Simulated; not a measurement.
# BeAgF4: one candidate of a structure search

Where does this trial cell of BeAgF4 go when cell and atoms are let free?

Computed with an electronic-structure code (DFT PBE, scalar-relativistic, plane waves, PAW, unless a step's input says otherwise).

### 1 The starting structure

The structure is tetragonal, space group P4/mmm (No. 123). The conventional cell has a = 3.239 Å, b = 3.239 Å, c = 5.776 Å, α = 90.00°, β = 90.00°, γ = 90.00°. Be (site symmetry 4/mmm) is surrounded by 6 F at 1.62 to 1.64 Å. Ag (site symmetry 4/mmm) is surrounded by 8 F at 2.61 Å. Around F (site symmetry 4mm) lie 1 Be at 1.64 Å. Around F (site symmetry mmm) lie 2 Be at 1.62 Å.

Coordinates:

```
Be Ag F
1.0
     3.23892    0.00000    0.00000
     0.00000    3.23892    0.00000
     0.00000    0.00000    5.77596
Be Ag F
1 1 4
Cartesian
  0.0000 0.0000 0.0000
  1.6195 1.6195 2.8880
  0.0000 0.0000 4.1401
  1.6195 0.0000 0.0000
  0.0000 1.6195 0.0000
  0.0000 0.0000 1.6358
```

Recipe of the guess: perovskite family, Dion-Jacobson layers, n = 1 (P4/mmm, No. 123). Its size is a rough estimate.

### 2 The guess as it stands, on a coarse mesh

Input file input.yaml:

```yaml
crystal:
  lattice:
    - [3.23891693, 0.0, 0.0]
    - [0.0, 3.23891693, 0.0]
    - [0.0, 0.0, 5.77595581]
  atoms:
    - { symbol: Be, position: [0.0, 0.0, 0.0] }
    - { symbol: Ag, position: [0.5, 0.5, 0.5] }
    - { symbol: F, position: [0.0, 0.0, 0.71678858] }
    - { symbol: F, position: [0.5, 0.0, 0.0] }
    - { symbol: F, position: [0.0, 0.5, 0.0] }
    - { symbol: F, position: [0.0, 0.0, 0.28321142] }
basis:
  ecutwfc: 420
kpoints:
  mp_grid: { grid: [6, 6, 4] }
hamiltonian:
  xc: pbe
scf:
  occupations: { method: gaussian, width: 0.1 }
  lower_state_search: "off"
output:
  forces: true
  stress: true
  eigenvalues: true
```

The run is started by

```console
$ dft run input.yaml --threads 1 --pin off --max-ram 2048MiB --backend cpu --events-out ev --progress --plain --runs-dir out
```

What it wrote, cut to the lines that bear on the results:

```text
Warning: RAYON_NUM_THREADS=1 ignored (pool sized by the plan → 1); use --threads N
[...]
Pseudopotentials: kind: paw
Pseudopotential: Be, paw, valence charge 2, recommended cutoff 420 eV (normal), Be.paw
Pseudopotential: Ag, paw, valence charge 19, recommended cutoff 420 eV (normal), Ag.paw
Pseudopotential: F, paw, valence charge 7, recommended cutoff 420 eV (normal), F.paw
Functional definition: PBE
[...]
Crystal: 6 atoms, lattice volume = 60.593 Å³
Basis set: ecut = 420 eV, 1187 PW (Γ), exchange–correlation on 48×48×80 points (8 copies of the dense FFT grid, shifted against one another)
Bands: 31, of which v1, the nominal top of the filled ones, is band 25 counted from 1 (24 counted from 0)
Symmetry: 16 space group operations
[...]
SCF converged after 9 iterations
Free energy (F): -10915.639078 eV
[...]
E sigma→0 (E₀):  -10915.618728 eV
Entropy (-TS):   -0.040701 eV (-6.783 meV/atom)
Fermi energy:    5.532847 eV
[...]
--- Forces (eV/Å), atoms counted from 1 ---
  atom   1  Be    -0.00000000    -0.00000000     0.00000000
  atom   2  Ag     0.00000000     0.00000000     0.00000000
  atom   3  F      0.00000000     0.00000000    -2.15305360
  atom   4  F     -0.00000000     0.00000000     0.00000000
  atom   5  F      0.00000000     0.00000000     0.00000000
  atom   6  F      0.00000000     0.00000000     2.15305360
[...]
--- Stress (GPa, compression-positive) ---
       11.976268       0.000000       0.000000
        0.000000      11.976268       0.000000
        0.000000       0.000000      18.610567
  P = ⅓ Tr σ = 14.1877 GPa (141.877 kbar)
--- Band table (eV; the first three rows and the last of 30) ---
[...]
```

Run time: 2.5 s. Hardware: 1 thread of Arm Neoverse V2, shared host; peak memory 0.33 GiB.

Read-out: pressure 14.2 GPa, largest force 2.15 eV/Å, gap on this mesh none (metal). A guess like this is first relaxed loosely on the coarse mesh.

(Continued in part 2 of 4.)
